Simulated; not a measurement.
# CaTiN2: a trial structure relaxed, part 3 of 3

Where does CaTiN2 go from the start given, MAX phase (211) type (P6_3/mmc, No. 194)?

DFT PBE, scalar-relativistic, plane waves, PAW.

## Step 4: The relaxation (candidate A)

The input, input.yaml:

```yaml
crystal:
  lattice:
    - [3.0997794156, 0.0, 0.0]
    - [-1.5498897078, 2.68448772, 0.0]
    - [0.0, 0.0, 11.2708071343]
  atoms:
    - { symbol: Ca, position: [0.0, 0.0, 0.5] }
    - { symbol: Ca, position: [0.0, 0.0, 0.0] }
    - { symbol: Ti, position: [0.3333333333, 0.6666666667, 0.75] }
    - { symbol: Ti, position: [0.6666666667, 0.3333333333, 0.25] }
    - { symbol: "N", position: [0.3333333333, 0.6666666667, 0.3575048272] }
    - { symbol: "N", position: [0.6666666667, 0.3333333333, 0.8575048272] }
    - { symbol: "N", position: [0.6666666667, 0.3333333333, 0.6424951728] }
    - { symbol: "N", position: [0.3333333333, 0.6666666667, 0.1424951728] }
basis:
  ecutwfc: 420
kpoints:
  mp_grid: { grid: [12, 12, 4] }
hamiltonian:
  xc: pbe
scf:
  occupations: { method: gaussian, width: 0.1 }
output:
  forces: true
  stress: true
  eigenvalues: true
  write_density: true
  write_potential: true
  elf: true
  volumetric_format: npy
relax:
  adjacent_minimum: "off"
  f_tol: 0.01
  max_steps: 80
  cell: { stress_tol: 0.05 }
```

On the command line:

```bash
> dft run input.yaml --threads 1 --pin off --max-ram 2560MiB --backend cpu --events-out ev --progress --plain --runs-dir out
```

What it wrote:

```text
Warning: RAYON_NUM_THREADS=1 ignored (pool sized by the plan → 1); use --threads N
Engine: dft, x86_64-unknown-linux-gnu
Pseudopotentials: kind: paw
Pseudopotential: Ca, paw, valence charge 10, recommended cutoff 420 eV (normal), Ca.paw
Pseudopotential: Ti, paw, valence charge 12, recommended cutoff 420 eV (normal), Ti.paw
Pseudopotential: N, paw, valence charge 5, recommended cutoff 420 eV (normal), N.paw
Functional definition: PBE
  parameter kappa = 0.804
  parameter beta = 0.06672455060314922
  exchange = pbe_x(kappa = kappa, mu = beta*pi^2/3)
  correlation = pbe_c(beta = beta)
Crystal: 8 atoms, lattice volume = 93.788 Å³
Basis set: ecut = 420 eV, 1837 PW (Γ), exchange–correlation on 48×48×160 points (8 copies of the dense FFT grid, shifted against one another)
Bands: 40, of which v1, the nominal top of the filled ones, is band 32 counted from 1 (31 counted from 0)
Symmetry: 24 space group operations
Space group: P63/mmc (ITA 194), of the structure as read, at distance tolerance 4.5e-5 Å
k-points: 57 of 576
Non-local potential: Ca, projectors of the file, l = 0: 3, l = 1: 2, l = 2: 2
Non-local potential: Ti, projectors of the file, l = 0: 3, l = 1: 2, l = 2: 3, l = 3: 1
Non-local potential: N, projectors of the file, l = 0: 2, l = 1: 2, l = 2: 1
PAW form: soft (Blöchl's): semilocal exchange-correlation on the pseudo side does not see the compensation charge
PAW one-centre angular grid: Ca, 110 points (default); XC on 64 Gauss nodes
PAW one-centre angular grid: Ti, 590 points (default); XC on 64 Gauss nodes
PAW one-centre angular grid: N, 110 points (default); XC on 64 Gauss nodes
Initial density: superposition of atomic densities (neutral atoms: chi_scale 0, normalization atom), corrected by the library's trained network
Initial wavefunctions: pseudopotential atomic-orbital guess
Functional: x = pbe(κ = 0.804, μ = 0.2195149727645171), c = pbe(β = 0.06672455060314922)
SCF iter   1: F=—  HF=-10178.255511 eV  |F-HF|=—  |Δ(HF+E_count)|=         —  Δρ=6.40e-3  dr2=1.92e-2  ethr=1.77e-3  ⟨swp⟩=5.6  Hψ=9585  notcnv=0
preconditioner: auto → Resta (q_TF=auto, 2.560 Å⁻¹)  ε∞=5.6  [insulator: Δε(μ)=0.162 eV  Ē_g=11.825 eV  σ=0.100 eV  W_gap=0.66  n_scr=26 (ndim 8)  ℏωp=25.4 eV  f_vac=0.000  D(μ)=0.36/eV (n_scr^D=2)  ε∞_Penn≈5.6]
SCF iter   2: F=—  HF=-10178.256241 eV  |F-HF|=—  |Δ(HF+E_count)|=   7.30e-4  Δρ=3.54e-3  dr2=7.49e-3  ethr=3.00e-5  ⟨swp⟩=1.2  Hψ=2756  notcnv=0
SCF iter   3: F=—  HF=-10178.257601 eV  |F-HF|=—  |Δ(HF+E_count)|=   1.36e-3  Δρ=1.06e-3  dr2=1.03e-3  ethr=1.17e-5  ⟨swp⟩=2.0  Hψ=2826  notcnv=0
SCF iter   4: F=—  HF=-10178.257500 eV  |F-HF|=—  |Δ(HF+E_count)|=   1.02e-4  Δρ=3.25e-4  dr2=9.44e-5  ethr=1.60e-6  ⟨swp⟩=2.0  Hψ=2939  notcnv=0
SCF iter   5: F=—  HF=-10178.257430 eV  |F-HF|=—  |Δ(HF+E_count)|=   6.95e-5  Δρ=9.03e-5  dr2=7.79e-6  ethr=1.47e-7  ⟨swp⟩=2.0  Hψ=3039  notcnv=0
SCF iter   6: F=—  HF=-10178.257430 eV  |F-HF|=—  |Δ(HF+E_count)|=   5.97e-8  Δρ=2.55e-5  dr2=6.98e-7  ethr=1.22e-8  ⟨swp⟩=2.0  Hψ=2826  notcnv=0
SCF iter   7: F=-10178.257430 eV  HF=-10178.257430 eV  |F-HF|=2.82e-8  |Δ(HF+E_count)|=   4.00e-8  Δρ=6.17e-6  dr2=3.95e-8  ethr=1.56e-10  ⟨swp⟩=11.7  Hψ=14253  notcnv=0
SCF 1 converged in 7 iterations: F = -10178.257430 eV  dr2 = 3.95e-8
relax step   1: F+E_penalty+E_count = -10178.25742994 eV  Δ(F+E_penalty+E_count) = +0.000e0 eV  max|allowed force component| = 3.856e-4 eV/Å  Δτ_max = 0.0000 Å  P = -0.013 GPa  Ω = 93.788 Å³  (7 SCF iters, dr2 threshold 1.00e-7 eV, accepted)
Initial density: handed on by an earlier stage of this run
Initial wavefunctions: pseudopotential atomic-orbital guess (no wavefunctions were taken with the density)
iter 1 solved again at ethr=6.49e-7 eV; its pass at ethr=3.10e-3 eV (dr2=4.15e-4 eV) is discarded
SCF iter   1: F=—  HF=-10178.257525 eV  |F-HF|=—  |Δ(HF+E_count)|=         —  Δρ=5.70e-6  dr2=3.50e-8  ethr=6.49e-7  ⟨swp⟩=2.7  Hψ=14265  notcnv=0
eigensolver tolerance schedule: the retry pair's looser diagonalisation over-reported the residual by 11843.30 of it (diagonalisation noise at an unbounded share of the residual, at the tolerance the schedule requests for it); recorded, not acted on — ethr = c·dr2/N_el stays at c = 1.0e-1
preconditioner: auto → Resta (q_TF=auto, 2.560 Å⁻¹)  ε∞=5.6  [insulator: Δε(μ)=0.158 eV  Ē_g=11.814 eV  σ=0.100 eV  W_gap=0.66  n_scr=26 (ndim 8)  ℏωp=25.4 eV  f_vac=0.000  D(μ)=0.38/eV (n_scr^D=2)  ε∞_Penn≈5.6]
SCF iter   2: F=—  HF=-10178.257430 eV  |F-HF|=—  |Δ(HF+E_count)|=   9.49e-5  Δρ=2.82e-6  dr2=6.30e-9  ethr=5.48e-11  ⟨swp⟩=2.9  Hψ=4565  notcnv=0
SCF iter   3: F=—  HF=-10178.257430 eV  |F-HF|=—  |Δ(HF+E_count)|=  8.06e-10  Δρ=6.90e-7  dr2=2.97e-10  ethr=9.84e-12  ⟨swp⟩=2.0  Hψ=2962  notcnv=0
iter 4 did not close the SCF: its close was put off for the readings that it lacked (scf_convergence_deferred on its scf_iter line)
SCF iter   4: F=-10178.257430 eV  HF=-10178.257430 eV  |F-HF|=5.46e-12  |Δ(HF+E_count)|=  1.33e-10  Δρ=2.47e-7  dr2=5.34e-11  ethr=1.00e-12  ⟨swp⟩=2.0  Hψ=2980  notcnv=0
iter 5 did not close the SCF: its close was put off for the readings that it lacked (scf_convergence_deferred on its scf_iter line)
SCF iter   5: F=-10178.257430 eV  HF=-10178.257430 eV  |F-HF|=5.46e-12  |Δ(HF+E_count)|=  2.00e-11  Δρ=5.03e-8  dr2=2.67e-12  ethr=1.00e-12  ⟨swp⟩=1.0  Hψ=2280  notcnv=0
iter 6 did not close the SCF: its close was put off for the readings that it lacked (scf_convergence_deferred on its scf_iter line)
SCF iter   6: F=-10178.257430 eV  HF=-10178.257430 eV  |F-HF|=3.64e-12  |Δ(HF+E_count)|=  3.64e-12  Δρ=1.50e-8  dr2=1.55e-13  ethr=1.00e-12  ⟨swp⟩=1.0  Hψ=2280  notcnv=0
iter 7 did not close the SCF: its close was put off for the readings that it lacked (scf_convergence_deferred on its scf_iter line)
SCF iter   7: F=-10178.257430 eV  HF=-10178.257430 eV  |F-HF|=1.82e-12  |Δ(HF+E_count)|=  1.82e-12  Δρ=3.33e-9  dr2=1.07e-14  ethr=1.00e-12  ⟨swp⟩=1.0  Hψ=2280  notcnv=0
SCF iter   8: F=-10178.257430 eV  HF=-10178.257430 eV  |F-HF|=0.00e0  |Δ(HF+E_count)|=  1.82e-12  Δρ=1.56e-9  dr2=1.34e-15  ethr=1.00e-12  ⟨swp⟩=2.1  Hψ=6051  notcnv=0
SCF 2 converged in 8 iterations: F = -10178.257430 eV  dr2 = 1.34e-15
relax step   2: F+E_penalty+E_count = -10178.25742996 eV  Δ(F+E_penalty+E_count) = -2.500e-8 eV  max|allowed force component| = 3.577e-4 eV/Å  Δτ_max = 0.0000 Å  P = -0.013 GPa  Ω = 93.788 Å³  stress off target by 3.67e-2 GPa  SCF on the basis re-selected at this cell (its energy is not comparable with the rows above)  (8 SCF iters)
basis re-selected at this cell: Δ(F+E_penalty+E_count) = -2.500e-8 eV, ΔP = -0.000 GPa vs the last step (what re-selecting the basis moved, of the pressure what is left beyond the Pulay correction that the steps carried, after the strain that the cell walked since its last selection, with what the two solves' SCF thresholds leave and, on support functions, any second-order correction that the steps lacked; it is no measure of the basis error at this ecutwfc). This SCF's stress stands 3.67e-2 GPa from its target on what of the cell is left free (relax.cell.stress_tol is 5.00e-2 GPa) and its largest allowed force component is 3.58e-4 eV/Å (relax.f_tol is 1.00e-2 eV/Å): within both
SCF converged after 8 iterations
Free energy (F): -10178.257430 eV
Harris-Foulkes:  -10178.257430 eV  (|F-HF|=0.00e0)
Internal energy: -10178.255534 eV  (E = F + TS)
E sigma→0 (E₀):  -10178.256482 eV
Entropy (-TS):   -0.001896 eV (-0.237 meV/atom)
Fermi energy:    12.093123 eV
--- Per-component energies (eV) ---
  E_band       = -419.352188
  E_kinetic    = 1627.829816
  E_local      = -3372.910261  (includes V_loc(G=0)·N_el)
  E_nonlocal   = 319.550442
  E_hartree    = 1223.455879
  E_xc         = -716.315605
  E_vxc        = -900.686855  (∫ρ·V_xc dr)
  E_paw        = -4316.171649  (= ΣΔE_a)
  E_vpaw       = -540.047642  (= ΣTr[D̂ρ^β])
  E_aug_tail   = 0.000554  (compensation charges beyond the density's cutoff)
  E_ewald      = -4943.694709
  E_smearing   = -0.001896  (= −TS)
  E_closure    = 0.000000  (closes the sum)
  Σ components = -10178.257430   (vs F -10178.257430, Δ=0.00e0)
--- Forces (eV/Å), atoms counted from 1 ---
  atom   1  Ca    -0.00000000    -0.00000000     0.00000000
  atom   2  Ca     0.00000000    -0.00000000     0.00000000
  atom   3  Ti    -0.00000000    -0.00000000     0.00000000
  atom   4  Ti    -0.00000000     0.00000000     0.00000000
  atom   5  N     -0.00000000     0.00000000     0.00035771
  atom   6  N     -0.00000000    -0.00000000     0.00035771
  atom   7  N     -0.00000000    -0.00000000    -0.00035771
  atom   8  N     -0.00000000     0.00000000    -0.00035771
  max |Σ_I F_I| component: 2.22e-16 eV/Å
--- Stress (GPa, compression-positive) ---
       -0.036653       0.000000       0.000000
       -0.000000      -0.036653       0.000000
        0.000000       0.000000       0.033688
  P = ⅓ Tr σ = -0.0132 GPa (-0.132 kbar)
--- Band table (eV; the first three rows and the last of 57) ---
  k-point 0: bands = ["-45.0867", "-45.0867", "-26.9197", "-26.9188", "-21.2878", "-21.2844", "-21.1874", "-21.1874", "-21.1874", "-21.1874", "-8.2760", "-8.2223", "-7.5550", "-7.5550", "-7.5548", "-7.5548", "-2.4031", "-1.7432", "-0.8550", "-0.0348", "6.9270", "8.1091", "9.5999", "9.5999", "9.8152", "9.8152", "10.2187", "10.6661", "10.6661", "10.9918", "10.9918", "12.4280", "13.5612", "14.2587", "14.8495", "14.8495", "14.8899", "14.8899", "15.3569", "15.3569"]
  k-point 1: bands = ["-45.0867", "-45.0867", "-26.9196", "-26.9189", "-21.2873", "-21.2849", "-21.1874", "-21.1874", "-21.1874", "-21.1874", "-8.2683", "-8.2303", "-7.5549", "-7.5549", "-7.5549", "-7.5549", "-2.3349", "-1.8931", "-0.6834", "-0.1283", "7.0583", "7.8620", "9.6255", "9.6255", "9.7755", "9.7755", "10.5547", "10.7212", "10.7212", "10.9491", "10.9491", "12.0176", "13.7928", "14.2169", "14.8711", "14.8711", "14.9070", "14.9070", "15.3631", "15.3631"]
  k-point 2: bands = ["-45.0867", "-45.0867", "-26.9192", "-26.9192", "-21.2861", "-21.2861", "-21.1874", "-21.1874", "-21.1874", "-21.1874", "-8.2494", "-8.2494", "-7.5549", "-7.5549", "-7.5549", "-7.5549", "-2.1458", "-2.1458", "-0.3758", "-0.3758", "7.4124", "7.4124", "9.6940", "9.6940", "9.6940", "9.6940", "10.8408", "10.8408", "10.8408", "10.8408", "11.2667", "11.2667", "14.0714", "14.0714", "14.9087", "14.9087", "14.9087", "14.9087", "15.4283", "15.4283"]
  k-point 56: bands = ["-45.0409", "-45.0409", "-26.7174", "-26.7174", "-21.4377", "-21.4377", "-21.3867", "-21.3867", "-21.2098", "-21.2098", "-8.3468", "-8.3468", "-8.3440", "-8.3440", "-7.7929", "-7.7929", "-0.9042", "-0.9042", "-0.2334", "-0.2334", "8.0076", "8.0076", "8.4453", "8.4453", "8.6606", "8.6606", "8.9499", "8.9499", "9.7495", "9.7495", "10.9266", "10.9266", "13.1092", "13.1092", "14.0886", "14.0886", "15.7174", "15.7174", "16.0685", "16.0685"]
--- Relaxed structure (1 steps of the walk, 1 accepted, 1 SCFs on fresh bases) ---
  F+E_penalty+E_count = -10178.25742996 eV   max|allowed force component| = 3.577e-4 eV/Å   (the final SCF, on the basis selected at the relaxed cell)
  cell:  # Å, volume = 93.7880 Å³
    - [3.099779415578245, 0.0, 0.0]
    - [-1.5498897077891225, 2.6844877200188404, 0.0]
    - [0.0, 0.0, 11.2708071343]
  atoms:
    - { symbol: Ca, position: [0.0, 0.0, 0.5] }
    - { symbol: Ca, position: [0.0, 0.0, 0.0] }
    - { symbol: Ti, position: [0.3333333333333333, 0.6666666666666666, 0.7500000000000001] }
    - { symbol: Ti, position: [0.6666666666666666, 0.3333333333333333, 0.25] }
    - { symbol: N, position: [0.3333333333333333, 0.6666666666666666, 0.35750482720000004] }
    - { symbol: N, position: [0.6666666666666666, 0.3333333333333333, 0.8575048272000001] }
    - { symbol: N, position: [0.6666666666666666, 0.3333333333333333, 0.6424951728000001] }
    - { symbol: N, position: [0.3333333333333333, 0.6666666666666666, 0.14249517280000001] }
```

Wall time 21 s (1 thread of Oxide Virtual Turin-like (Zen 5), shared host); peak memory 0.53 GiB.

The steps of the relaxation:

| step | E - E(step 1) (eV/cell) | largest force component (eV/Å) | pressure (GPa) | volume (Å³) |
| --- | --- | --- | --- | --- |
| 1 | 0.0000 | 0.0004 | -0.01 | 93.79 |
| 2 | 0.0000 | 0.0004 | -0.01 | 93.79 |

Step 1 is the start. Step 2 repeats the geometry before it on a plane-wave basis chosen anew for that cell, so its energy need not be comparable with the rows above.

|  | before | after | change |
| --- | --- | --- | --- |
| a (Å) | 3.100 | 3.100 | 0.0 % |
| b (Å) | 3.100 | 3.100 | 0.0 % |
| c (Å) | 11.271 | 11.271 | 0.0 % |
| volume (Å³/atom) | 11.72 | 11.72 | 0.0 % |
| shortest distance (Å) | 2.161 | 2.161 | 0.0 % |
| space group (0.01 Å) | P6_3/mmc | P6_3/mmc | same |

Forces and stress were held to the start's 24 operations: a distortion of lower symmetry was not tested.

Density in a lattice plane of the grid's cell (edges 3.10 and 11.27 Å, at 0.333 of the third edge), which holds Ti and N.

Values in e/Å³, 12 rows by 6 columns:
```
0.20 0.13 0.21 0.67 1.29 0.68
0.35 0.17 0.37 1.68 3.23 1.70
0.28 0.55 0.32 0.26 0.31 0.26
0.36 0.17 0.37 1.71 3.36 1.73
0.20 0.13 0.21 0.67 1.30 0.68
0.34 0.68 0.32 0.10 0.09 0.11
0.20 0.30 0.21 0.10 0.07 0.10
0.36 0.49 0.37 0.28 0.33 0.28
0.28 0.17 0.33 4.77 9.83 4.80
0.35 0.49 0.37 0.30 0.42 0.30
0.20 0.30 0.21 0.10 0.07 0.10
0.35 0.70 0.32 0.10 0.09 0.11
```
Columns run along the first of these edges and rows up along the second, over one cell in 6 and 12 even steps from the bottom left corner. Atoms in the plane (fractional): Ti at (0.67, 0.25), N at (0.67, 0.86), N at (0.67, 0.64).

ELF in the same plane.

Ten even steps from ' ' (0.03) to '@' (0.82):
```
  ::  ++@@==
==  ==@@@@@@
##..**@@..@@
::  ::%%%%%%
  ::  ......
::  ::%%@@%%
##..##@@..@@
==  ==@@@@@@
  ::  ++@@==
--**::  ..  
  ..        
==++==..  ..
##%%**..  ..
::**::++##++
  ..  ##  **
::**::++**++
##%%**..  ..
==++==..  ..
  ..        
--**::  ..  
```
Columns run along the first of these edges and rows up along the second, over one cell in 6 and 20 even steps from the bottom left corner. Atoms in the plane (fractional): Ti at (0.67, 0.25), N at (0.67, 0.86), N at (0.67, 0.64).

Both are smooth fields of the valence electrons: close to the nuclei they are not physical.

Maxima of ELF outside the ion cores: 0.86 beside N, off the lines to its neighbours, 0.7 Å from N; 0.83 in the shell around N, 0.7 Å from N.

## Step 5: Changing settings: starting moments, mp_grid.grid [10, 10, 3], occupations.method cold, occupations.width 0.01, spin_polarized true

The input, input.yaml:

```yaml
crystal:
  lattice:
    - [3.0997794156, 0.0, 0.0]
    - [-1.5498897078, 2.68448772, 0.0]
    - [0.0, 0.0, 11.2708071343]
  atoms:
    - { symbol: Ca, position: [0.0, 0.0, 0.5], spin: 1.0 }
    - { symbol: Ca, position: [0.0, 0.0, 0.0], spin: 3.0 }
    - { symbol: Ti, position: [0.3333333333, 0.6666666667, 0.75], spin: 1.0 }
    - { symbol: Ti, position: [0.6666666667, 0.3333333333, 0.25], spin: 2.0 }
    - { symbol: "N", position: [0.3333333333, 0.6666666667, 0.3575048272], spin: 1.0 }
    - { symbol: "N", position: [0.6666666667, 0.3333333333, 0.8575048272], spin: 1.0 }
    - { symbol: "N", position: [0.6666666667, 0.3333333333, 0.6424951728], spin: 2.0 }
    - { symbol: "N", position: [0.3333333333, 0.6666666667, 0.1424951728], spin: 3.0 }
basis:
  ecutwfc: 420
kpoints:
  mp_grid: { grid: [10, 10, 3] }
hamiltonian:
  xc: pbe
scf:
  occupations: { method: cold, width: 0.01 }
output:
  forces: true
  eigenvalues: true
  stress: true
magnetization:
  spin_polarized: true
```

On the command line:

```bash
> dft run input.yaml --threads 1 --pin off --max-ram 2560MiB --backend cpu --events-out ev --progress --plain --runs-dir out
```

What it wrote, shortened:

```text
Warning: RAYON_NUM_THREADS=1 ignored (pool sized by the plan → 1); use --threads N
[...]
[... 5 set-up lines as earlier in the session ...]
[...]
Crystal: 8 atoms, lattice volume = 93.788 Å³
Basis set: ecut = 420 eV, 1837 PW (Γ), exchange–correlation on 48×48×160 points (8 copies of the dense FFT grid, shifted against one another)
[...]
WARN: the starting moments were not kept: the SCF closed with an absolute magnetisation of 1.4e-4 μB, where they sum to 14 μB in size (8 sites). That is at most 0.1 of that sum. Measured as dr2_m measures the in/out step, that magnetisation stands 1.6e-9 eV from none, at or under the [...]
  atom   2  Ca    -0.00000000    -0.00000000    -0.00000177
  atom   3  Ti     0.00000000    -0.00000000     0.00000603
  atom   4  Ti     0.00000000     0.00000000    -0.00000308
  atom   5  N     -0.00000000     0.00000000    -0.00932645
  atom   6  N      0.00000000    -0.00000000    -0.00932177
  atom   7  N      0.00000000    -0.00000000     0.00931966
  atom   8  N      0.00000000     0.00000000     0.00932805
[...]
--- Stress (GPa, compression-positive) ---
        0.021630       0.000000       0.000000
        0.000000       0.021630       0.000000
        0.000000       0.000000      -0.161930
  P = ⅓ Tr σ = -0.0396 GPa (-0.396 kbar)
--- Band table (eV; the first three rows and the last of 72) ---
[...]
```

Wall time 33 s (1 thread of Oxide Virtual Turin-like (Zen 5), shared host); peak memory 0.57 GiB.

```
    run     ending        energy change  pressure (GPa)  gap (eV)  force (eV/Å)  cycles  time
 step 4  converged                    0             0.0      0.00          0.00       -  21 s
variant  converged  -0.1 meV/atom (σ→0)             0.0      0.00          0.01      17  33 s
```

With the changed spin polarisation, k-point mesh and smearing the energy stays within 0.5 meV/atom: no moment survives, so both runs end on the same non-magnetic state.

## Step 6: Results

What follows sums up all 3 parts.

Formation energies count from the elements, computed with the same settings in runs not shown here.

Rows marked E are candidates relaxed earlier by the same steps.

```
candidate                                     start  space group at the end  atoms  volume (Å³/atom)  energy above the lowest (meV/atom)  gap on the mesh (eV)  formation energy (eV/atom)
        A  MAX phase (211) type (P6_3/mmc, No. 194)                P6_3/mmc      8             11.72                                 0.0                  0.00                      -1.144
       E1            ZnCu2Ni type (P4/mmm, No. 123)                  P4/mmm      4             11.04                               971.3                  0.00                      -0.172
```

The lowest is A, in P6_3/mmc; E1 follows 971 meV/atom higher. Other structures, not tried here, may lie lower. With -1.14 eV/atom the lowest lies under the elements, which doesn't yet make it stable against other compounds of them.
